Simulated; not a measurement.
**KAl3O: a trial structure relaxed**

The task: take a trial cell of KAl3O to zero force and stress.

Method: DFT PBE, scalar-relativistic, plane waves, PAW.

**1. The system as given**

The structure is cubic, space group Pm-3m (No. 221). Conventional cell: a = 4.210 Å, b = 4.210 Å, c = 4.210 Å, α = 90.00°, β = 90.00°, γ = 90.00°. Around K (site symmetry m-3m) lie 12 Al at 2.98 Å. Around Al (site symmetry 4/mmm) lie 2 O at 2.10 Å. O (site symmetry m-3m) has 6 Al at 2.10 Å in its first shell of neighbours.

Coordinates:

```
K Al O
1.0
     4.20995    0.00000    0.00000
     0.00000    4.20995    0.00000
     0.00000    0.00000    4.20995
K Al O
1 3 1
Direct
  0.50000 0.50000 0.50000
  0.50000 0.00000 0.00000
  0.00000 0.50000 0.00000
  0.00000 0.00000 0.50000
  0.00000 0.00000 0.00000
```

A structure generator made this guess: species swapped into a database cell of BaSnO3 (Pm-3m, No. 221), with K on the Ba sites, O on the Sn sites and Al on the O sites. Its size is a rough estimate.

**2. The guess as it stands, on a coarse mesh**

input.yaml reads:

```yaml
crystal:
  lattice:
    - [4.20994574, 0.0, 0.0]
    - [0.0, 4.20994574, 0.0]
    - [0.0, 0.0, 4.20994574]
  atoms:
    - { symbol: K, position: [0.5, 0.5, 0.5] }
    - { symbol: Al, position: [0.5, 0.0, 0.0] }
    - { symbol: Al, position: [0.0, 0.5, 0.0] }
    - { symbol: Al, position: [0.0, 0.0, 0.5] }
    - { symbol: O, position: [0.0, 0.0, 0.0] }
basis:
  ecutwfc: 420
kpoints:
  mp_grid: { grid: [4, 4, 4] }
hamiltonian:
  xc: pbe
scf:
  occupations: { method: gaussian, width: 0.1 }
  lower_state_search: "off"
output:
  forces: true
  stress: true
  eigenvalues: true
```

Command:

```console
$ dft run input.yaml --threads 1 --pin off --max-ram 2560MiB --backend cpu --events-out ev --progress --plain --runs-dir out
```

The session goes on with these runs: spin check on a coarse mesh; coarse relaxation; relaxation on the finer mesh.

Q: Predict the outcome of this session. Wanted: conventional cell; volume; energy over the elements; gap on the mesh.

The runs gave:

| quantity | value |
| --- | --- |
| symmetry at the end (tolerance 0.05 Å) | space group Pm-3m (No. 221) |
| conventional cell | a = 4.673 Å, b = 4.673 Å, c = 4.673 Å, α = 90.00°, β = 90.00°, γ = 90.00° |
| volume | 20.41 Å³/atom |
| energy over the elements (uncorrected; H, N, O, F and Cl as molecules) | +0.07 eV/atom |
| gap on the mesh | none (metal) |

In words: The space group Pm-3m (No. 221) is kept, and the volume per atom grows by 36.8 % from the first guess. The formation energy is positive, so the separate elements lie lower. No finished test with a distortion of lower symmetry is shown, so the end may be a saddle point. A spin-polarised run here lost its starting moments, which speaks against magnetism, though one start doesn't rule it out. Other magnetic orders were not searched.

Wall-clock times with 5 atoms in the input, where recorded: PBE single point (3 runs), 2.4 to 8.2 s each; PBE cell relaxation (2 runs), 19 to 32 s each. They ran on one thread of Intel Xeon at 2.5 GHz (Skylake/Cascade Lake). Each time covers all that its run computed. The hosts were shared with other jobs. The program was a development build.
